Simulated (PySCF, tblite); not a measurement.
# C₇H₉BO₂: geometry, infrared bands and NMR shifts

What infrared bands and NMR shifts should C₇H₉BO₂ (`C=C/C(C#CB(O)O)=C\C`) show?

Programs: tblite 0.8.0 and PySCF 2.14.0, with density-fitted response routines of our own. Each step states its level of theory. These are calculated values for one molecule in the gas phase, unless marked as measured. Atoms count from 0, in the outputs and in this text.

## 1. The molecule as given

19 atoms, charge 0, multiplicity 1; geometry from: force field or distance geometry start.

Bonds of the start (Å): C0–C1 1.33, C1–C2 1.51, C2–C3 1.43, C3–C4 1.21, C4–B5 1.53, B5–O6 1.46, B5–O7 1.47, C2–C8 1.35, C8–C9 1.51, C0–H10 1.09, C0–H11 1.07, C1–H12 1.08, O6–H13 0.99, O7–H14 0.99, C8–H15 1.08, C9–H16 1.10, C9–H17 1.10, C9–H18 1.11.

## 2. Geometry optimisation with GFN2-xTB

Job settings and geometry (Å):

```
{"job": {"kind": "relax", "xc": "GFN2-xTB", "basis": "xTB"}, "charge": 0, "multiplicity": 1}
C     -0.821300     1.949900    -1.387900
C     -1.447900     0.839000    -1.005500
C     -0.752100    -0.244600    -0.221000
C      0.630900    -0.096100     0.128200
C      1.792200     0.010100     0.444900
B      3.266500     0.160800     0.816900
O      3.876600    -0.760000     1.771000
O      4.088200     1.213300     0.207700
C     -1.395100    -1.363000     0.160900
C     -2.845600    -1.645600    -0.135200
H     -1.382000     2.697600    -1.947800
H      0.207300     2.142100    -1.162000
H     -2.491200     0.727300    -1.253300
H      3.753800    -0.331800     2.654500
H      3.988000     1.995000     0.812200
H     -0.861000    -2.113200     0.733000
H     -3.122200    -2.627000     0.289400
H     -3.489200    -0.871700     0.318000
H     -3.005600    -1.672700    -1.231500
```

On the command line:

```sh
$ OMP_NUM_THREADS=1 python probes_run.py task.json out
```

One launch serves the whole session: the jobs run in the order shown.

What it wrote:

```text
step      E/eV     max force
  0    -785.39364    2.632
  1    -785.61962    1.976
  2    -785.66963    3.217
  3    -785.75359    1.098
  4    -785.77751    0.580
  5    -785.80798    0.388
  6    -785.83621    0.604
  7    -785.86242    0.632
  8    -785.90953    0.784
  9    -785.96570    1.045
 10    -786.03625    0.874
 11    -786.13630    1.086
 12    -786.17438    1.848
 13    -786.21099    2.008
 14    -786.32376    0.703
 15    -786.36650    0.572
 16    -786.43384    0.565
 17    -786.46862    0.514
 18    -786.52521    0.389
 19    -786.56791    0.486
 20    -786.60005    0.478
 21    -786.61749    0.910
 22    -786.63754    0.474
 23    -786.65887    0.318
 24    -786.68151    0.268
 25    -786.69078    0.227
 26    -786.69728    0.184
 27    -786.70097    0.131
 28    -786.70560    0.126
 29    -786.71069    0.148
 30    -786.71550    0.168
 31    -786.71862    0.142
 32    -786.72089    0.111
 33    -786.72315    0.107
 34    -786.72567    0.134
 35    -786.72806    0.148
 36    -786.73016    0.141
 37    -786.73217    0.117
 38    -786.73414    0.095
 39    -786.73579    0.079
 40    -786.73692    0.081
 41    -786.73783    0.092
 42    -786.73898    0.098
 43    -786.74052    0.100
 44    -786.74196    0.088
 45    -786.74276    0.055
 46    -786.74314    0.049
 47    -786.74348    0.047
 48    -786.74398    0.057
 49    -786.74454    0.071
 50    -786.74500    0.077
 51    -786.74536    0.047
 52    -786.74580    0.067
 53    -786.74643    0.076
 54    -786.74721    0.060
 55    -786.74786    0.057
 56    -786.74825    0.045
 57    -786.74869    0.049
 58    -786.74936    0.060
 59    -786.75022    0.064
 60    -786.75103    0.059
 61    -786.75162    0.057
 62    -786.75208    0.056
 63    -786.75256    0.063
 64    -786.75309    0.055
 65    -786.75358    0.049
 66    -786.75403    0.050
 67    -786.75445    0.045
 68    -786.75482    0.042
 69    -786.75513    0.041
 70    -786.75538    0.038
 71    -786.75559    0.026
 72    -786.75574    0.022
 73    -786.75584    0.023
 74    -786.75589    0.013
 75    -786.75592    0.013
 76    -786.75594    0.011
 77    -786.75597    0.013
 78    -786.75601    0.015
 79    -786.75605    0.017
 80    -786.75609    0.016
 81    -786.75612    0.017
 82    -786.75615    0.013
 83    -786.75618    0.014
 84    -786.75621    0.013
 85    -786.75622    0.011
 86    -786.75624    0.011
 87    -786.75625    0.010
```

The steps of the relaxation: (not every step is listed)

| step | energy from step 0 (eV) | largest force (eV/Å) |
| --- | --- | --- |
| 0 | 0.0000 | 2.6322 |
| 1 | -0.2260 | 1.9765 |
| 2 | -0.2760 | 3.2171 |
| 3 | -0.3600 | 1.0976 |
| 4 | -0.3839 | 0.5796 |
| 5 | -0.4143 | 0.3882 |
| 6 | -0.4426 | 0.6038 |
| 7 | -0.4688 | 0.6319 |
| 8 | -0.5159 | 0.7837 |
| 15 | -0.9729 | 0.5722 |
| 22 | -1.2439 | 0.4737 |
| 29 | -1.3170 | 0.1478 |
| 36 | -1.3365 | 0.1410 |
| 43 | -1.3469 | 0.1003 |
| 50 | -1.3514 | 0.0768 |
| 57 | -1.3551 | 0.0486 |
| 64 | -1.3595 | 0.0551 |
| 71 | -1.3619 | 0.0265 |
| 78 | -1.3624 | 0.0154 |
| 82 | -1.3625 | 0.0135 |
| 83 | -1.3625 | 0.0142 |
| 84 | -1.3626 | 0.0135 |
| 85 | -1.3626 | 0.0106 |
| 86 | -1.3626 | 0.0110 |
| 87 | -1.3626 | 0.0097 |

Distances of close pairs at the start and the end, largest changes first:

| bond | before (Å) | after (Å) | change (Å) |
| --- | --- | --- | --- |
| B5–O7 | 1.468 | 1.360 | -0.108 |
| B5–O6 | 1.460 | 1.359 | -0.101 |
| C1–C2 | 1.508 | 1.459 | -0.049 |
| O7–H14 | 0.993 | 0.957 | -0.036 |
| O6–H13 | 0.989 | 0.957 | -0.032 |
| C9–H18 | 1.108 | 1.090 | -0.018 |
| C9–H16 | 1.105 | 1.087 | -0.018 |
| C2–C3 | 1.434 | 1.419 | -0.015 |

The end geometry stands in the next job.

## 3. Infrared spectrum with GFN2-xTB

Job settings and geometry (Å):

```
{"job": {"kind": "ir", "xc": "GFN2-xTB", "basis": "xTB"}, "charge": 0, "multiplicity": 1}
C     -0.814009     1.917614    -1.402522
C     -1.449571     0.817795    -1.016063
C     -0.843609    -0.230293    -0.202167
C      0.496950    -0.035243     0.219332
C      1.638500     0.137987     0.576324
B      3.079066     0.364185     1.020330
O      3.613970    -0.494058     1.927944
O      3.751179     1.416325     0.482240
C     -1.485313    -1.355803     0.165345
C     -2.890727    -1.707328    -0.199986
H     -1.299837     2.670192    -2.000237
H      0.213244     2.096214    -1.131276
H     -2.479955     0.657201    -1.300852
H      4.519845    -0.333399     2.192825
H      4.655044     1.543540     0.770934
H     -0.948855    -2.069974     0.775024
H     -3.155762    -2.684924     0.194055
H     -3.590471    -0.974435     0.203949
H     -3.019493    -1.726345    -1.282661
```

What it wrote:

```text
mode    cm-1     km/mol
  1      16.6      0.03
  2      51.3      3.66
  3      53.3      1.08
  4      77.8      7.07
  5      91.6      0.72
  6     134.9      3.18
  7     188.0      0.17
  8     190.5      6.50
  9     309.4      5.28
 10     318.1      0.84
 11     362.5      1.62
 12     443.9      2.02
 13     455.8      5.44
 14     482.4     34.17
 15     511.4      0.01
 16     537.2     21.72
 17     546.2      4.42
 18     586.4    375.37
 19     656.6      8.11
 20     703.0      2.60
 21     803.5     14.01
 22     841.9      7.13
 23     891.0      8.85
 24     918.7    261.76
 25     947.9     96.08
 26    1012.7     12.99
 27    1013.6      4.06
 28    1020.8      6.11
 29    1047.1      0.17
 30    1113.0     10.58
 31    1208.4    103.70
 32    1227.0    498.72
 33    1282.1     45.18
 34    1309.4    132.17
 35    1344.0    123.22
 36    1398.9      5.71
 37    1407.3      0.04
 38    1484.8      4.15
 39    1488.4      4.24
 40    1630.5     20.37
 41    1665.8      2.15
 42    2303.5    144.85
 43    2986.2     24.25
 44    2999.9     16.40
 45    3046.9     28.39
 46    3071.2     21.08
 47    3074.6     45.29
 48    3103.1     14.51
 49    3132.3     46.42
 50    3613.5      2.06
 51    3616.5      3.75
```

Which atoms move in the most intense modes:

| cm⁻¹ | km/mol | atoms |
| --- | --- | --- |
| 586 | 375.4 | B5 34 %, H14 22 %, H13 21 %, O7 11 % |
| 919 | 261.8 | H13 46 %, H14 44 % |
| 948 | 96.1 | H14 24 %, O7 22 %, H13 21 %, O6 21 % |
| 1208 | 103.7 | C2 26 %, H15 20 %, B5 19 % |
| 1227 | 498.7 | B5 72 %, O6 14 %, O7 13 % |
| 1309 | 132.2 | H12 25 %, H15 22 %, B5 17 % |
| 1344 | 123.2 | C2 32 %, B5 18 %, H15 13 % |
| 2304 | 144.8 | C3 51 %, C4 47 % |

## 4. NMR shieldings: PBE0/pcSseg-1

The job, as its differences from that of step 3:

```diff
@@ -1,2 +1,2 @@
-{"job": {"kind": "ir", "xc": "GFN2-xTB", "basis": "xTB"}, "charge": 0, "multiplicity": 1}
+{"job": {"kind": "nmr", "xc": "PBE0", "basis": "pcSseg-1"}, "charge": 0, "multiplicity": 1}
 C     -0.814009     1.917614    -1.402522
```

With the program's defaults for keys left out, this is: GIAO PBE0/pcSseg-1 NMR shielding, non-relativistic, gas phase.

What it wrote:

```text
coarse grid: 16440 points
cycle   1  E = -446.6605417812  dE =  1.523e+00  |g| = 9.230e-01  |ddm| = 4.337e+00
cycle   2  E = -446.5497742860  dE =  1.108e-01  |g| = 1.217e+00  |ddm| = 1.632e+00
cycle   3  E = -446.8179120179  dE = -2.681e-01  |g| = 1.848e-01  |ddm| = 1.002e+00
cycle   4  E = -446.8250423704  dE = -7.130e-03  |g| = 9.338e-02  |ddm| = 2.292e-01
cycle   5  E = -446.8271266257  dE = -2.084e-03  |g| = 2.308e-02  |ddm| = 7.830e-02
cycle   6  E = -446.8272465974  dE = -1.200e-04  |g| = 5.236e-03  |ddm| = 2.294e-02
cycle   7  E = -446.8272513797  dE = -4.782e-06  |g| = 2.781e-03  |ddm| = 6.585e-03
final grid: 160432 points
cycle   8  E = -446.9063279770  dE = -5.214e-05  |g| = 1.024e-02  |ddm| = 7.351e-02
cycle   9  E = -446.9062970316  dE =  3.095e-05  |g| = 1.511e-02  |ddm| = 2.285e-02
cycle  10  E = -446.9063518637  dE = -5.483e-05  |g| = 2.624e-03  |ddm| = 1.441e-02
cycle  11  E = -446.9063537391  dE = -1.875e-06  |g| = 4.217e-04  |ddm| = 2.797e-03
cycle  12  E = -446.9063537700  dE = -3.084e-08  |g| = 1.835e-04  |ddm| = 4.594e-04
cycle  13  E = -446.9063537754  dE = -5.403e-09  |g| = 9.942e-05  |ddm| = 2.204e-04
cycle  14  E = -446.9063537778  dE = -2.439e-09  |g| = 1.976e-05  |ddm| = 8.466e-05
cycle  15  E = -446.9063537779  dE = -8.129e-11  |g| = 4.807e-06  |ddm| = 1.917e-05
converged SCF energy = -446.9063537779

GIAO shielding tensors (ppm)
atom      isotropic    diamagn.    paramagn.     s11        s22        s33       span
  0 C       59.811     257.685    -197.874    -48.137     58.716    168.853    216.990
  1 C       50.335     253.600    -203.266    -69.450     53.786    166.668    236.118
  2 C       56.467     265.176    -208.708    -46.312     70.090    145.624    191.936
  3 C       83.151     254.888    -171.737    -13.781     -7.608    270.841    284.623
  4 C       88.877     264.542    -175.664      9.402     33.680    223.549    214.146
  5 B       81.618     196.443    -114.825     67.731     81.356     95.767     28.036
  6 O      211.980     384.093    -172.112    121.102    255.071    259.767    138.665
  7 O      211.804     384.859    -173.055    121.450    255.714    258.249    136.799
  8 C       38.630     253.345    -214.716    -73.342     37.648    151.582    224.924
  9 C      171.234     248.025     -76.791    154.494    173.845    185.364     30.871
 10 H       25.966      28.534      -2.567     24.118     25.012     28.769      4.651
 11 H       25.372      33.417      -8.044     23.197     23.778     29.143      5.946
 12 H       24.990      33.005      -8.015     22.601     22.691     29.679      7.079
 13 H       28.375      28.909      -0.534     22.851     23.982     38.292     15.440
 14 H       28.404      29.029      -0.625     22.874     23.982     38.355     15.481
 15 H       25.031      34.999      -9.968     22.083     23.117     29.893      7.810
 16 H       29.843      27.145       2.698     25.489     28.231     35.809     10.319
 17 H       29.608      28.957       0.652     25.369     28.286     35.170      9.801
 18 H       29.599      29.102       0.497     25.325     28.473     34.999      9.674
```

Wall time 63 s (1 thread of Arm Neoverse V1, shared host); peak memory 0.95 GiB.

Shifts follow as δ = σ(reference) − σ, with reference shieldings (ppm) from runs at the same level and on the same kind of geometry: 1H TMS 31.72, 13C TMS 186.9, 17O H2O 336.1, 11B BF3·OEt2 100.1. The references are single molecules in the gas phase, so shifts against H2O, NH3, PH3, H3PO4 or CFCl3 are not on the usual liquid scales and can be off by tens of ppm. Atoms listed in one row are averaged.

| atoms | environment | σ (ppm) | δ (ppm) | δ scaled to CDCl3 |
| --- | --- | --- | --- | --- |
| C8 | alkene CH | 38.6 | 148.3 | 142.8 |
| C1 | alkene CH | 50.3 | 136.6 | 131.4 |
| C2 | fully substituted alkene carbon | 56.5 | 130.5 | 125.4 |
| C0 | terminal =CH2 carbon | 59.8 | 127.1 | 122.1 |
| C3 | alkyne carbon | 83.2 | 103.8 | 99.4 |
| C4 | alkyne carbon | 88.9 | 98.0 | 93.8 |
| C9 | allylic methyl carbon | 171.2 | 15.7 | 13.4 |
| H12 | hydrogen on an alkene CH | 24.99 | 6.73 | 6.45 |
| H15 | hydrogen on an alkene CH | 25.03 | 6.69 | 6.41 |
| H11 | hydrogen on a terminal =CH2 carbon | 25.37 | 6.34 | 6.09 |
| H10 | hydrogen on a terminal =CH2 carbon | 25.97 | 5.75 | 5.53 |
| H13, H14 | hydrogen on an oxygen bonded to B | 28.39 | 3.33 | – |
| H16, H17, H18 | hydrogen on an allylic methyl carbon | 29.68 | 2.03 | 2.02 |
| B5 | boron bonded to C, 2 O | 81.6 | 18.5 | – |
| O6, O7 | oxygen bonded to B, H | 211.9 | 124.2 | – |

The scaled column applies a straight-line fit of computed shieldings to shifts measured in CDCl3 (root-mean-square error 0.16 ppm for H, 1.9 ppm for C).

The run also stored atomic charges by several schemes (e):

| atoms | Mulliken | IAO | Hirshfeld | ESP fit |
| --- | --- | --- | --- | --- |
| C0 | -0.09 | -0.30 | -0.09 | -0.48 |
| C1 | -0.16 | -0.15 | -0.05 | 0.02 |
| C2 | -0.49 | -0.03 | 0.00 | 0.00 |
| C3 | 0.26 | 0.00 | -0.02 | -0.12 |
| C4 | -0.15 | -0.19 | -0.14 | -0.23 |
| B5 | 0.46 | 0.48 | 0.24 | 0.71 |
| O6, O7 | -0.40 | -0.54 | -0.26 | -0.69 |
| C8 | -0.13 | -0.11 | -0.01 | 0.00 |
| C9 | -0.22 | -0.44 | -0.11 | -0.44 |

Mayer bond orders: C0–C1 1.94, C1–C2 1.16, C2–C3 1.00, C3–C4 2.39, C4–B5 0.97, B5–O6 1.26, B5–O7 1.26, C2–C8 1.78, C8–C9 1.08.

The fields below are evaluated on a grid from the run's orbitals.

Frontier orbitals at PBE0/pcSseg-1, with the share of their density that lies nearest to each atom:

| orbital | energy (eV) | lies on |
| --- | --- | --- |
| HOMO | -6.40 | C8 26 %; C0, C2, C4 about 15 % each |
| LUMO | -1.25 | C8 28 %; C0, C2 about 12 % each; C4 9 % |

ELF in a plane through or near 17 of the atoms.

Values, 10 rows by 14 columns:
```
0.00 0.00 0.00 0.00 0.00 0.00 0.00 0.00 0.00 0.00 0.00 0.00 0.00 0.00
0.00 0.00 0.00 0.00 0.00 0.00 0.00 0.00 0.00 0.00 0.00 0.00 0.00 0.00
0.00 0.00 0.00 0.02 0.02 0.00 0.00 0.01 0.10 0.00 0.43 0.00 0.00 0.00
0.00 0.00 0.84 0.75 0.79 0.02 0.14 0.62 0.99 0.13 1.00 0.32 0.00 0.00
0.00 0.00 0.12 0.47 0.18 0.62 0.85 0.36 0.30 0.89 0.56 0.06 0.00 0.00
0.00 0.01 0.91 0.73 0.30 0.59 0.76 0.77 0.72 0.03 0.08 0.02 0.00 0.00
0.00 0.00 0.16 0.73 0.41 0.04 0.19 0.37 0.21 1.00 0.59 0.00 0.00 0.00
0.00 0.00 0.00 0.00 0.00 0.01 0.99 0.64 0.75 0.01 0.00 0.00 0.00 0.00
0.00 0.00 0.00 0.00 0.00 0.00 0.00 0.54 0.99 0.05 0.00 0.00 0.00 0.00
0.00 0.00 0.00 0.00 0.00 0.00 0.00 0.00 0.00 0.00 0.00 0.00 0.00 0.00
```
The map spans 15.0 Å across and 12.0 Å up, centred on the molecule. Atoms in the plane (x, y in Å): C0 (0.7, -2.4), C1 (1.4, -1.3), C2 (0.9, 0.0), C3 (-0.5, 0.2), C4 (-1.7, 0.3), B5 (-3.2, 0.4), O6 (-3.8, 1.7), O7 (-4.0, -0.7), C8 (1.7, 1.1), C9 (3.2, 1.2), H10 (1.1, -3.4), H11 (-0.4, -2.4), H12 (2.5, -1.4), H13 (-4.7, 1.7), H14 (-4.9, -0.6), H15 (1.2, 2.1), H16 (3.5, 2.2).

On the surface of density 0.002 e/bohr³ the electrostatic potential runs from -1.50 V near O6 to 2.81 V near H13.

## 5. What came out

| quantity | value |
| --- | --- |
| strongest single infrared mode (GFN2-xTB) | 1227 cm⁻¹, 499 km/mol |
| zero-point energy (GFN2-xTB) | 89.7 kcal/mol |
| 13C shifts against TMS (PBE0/pcSseg-1) | 148.3, 136.6, 130.5, 127.1, 103.8, 98.0, 15.7 ppm |
| 1H shifts against TMS (PBE0/pcSseg-1, means over atoms taken as alike) | 6.73, 6.69, 6.34, 5.75, 3.33, 2.03 ppm |
| 11B shifts against BF3·OEt2 (PBE0/pcSseg-1) | 18.5 ppm |
| 17O shifts against H2O (PBE0/pcSseg-1, means over atoms taken as alike) | 124.2 ppm |
| surface potential, least and greatest | -1.50 V and 2.81 V |

What this shows: Over 87 steps the energy fell by 1.363 eV; of the close pairs, B5–O7 changed most, 1.468 to 1.360 Å. All 51 modes are real, so the xTB geometry is a minimum. The strongest single mode, at 1227 cm⁻¹, moves mainly B5. Unscaled tight-binding wavenumbers are off by several per cent, some by more. Its intensities can rank the bands wrongly. At PBE0/pcSseg-1: The largest span, 285 ppm, is at C3, where the paramagnetic term is -172 ppm. By nearest atom (PBE0/pcSseg-1), the HOMO sits on C8 26 %; C0, C2, C4 about 15 % each and the LUMO on C8 28 %; C0, C2 about 12 % each.
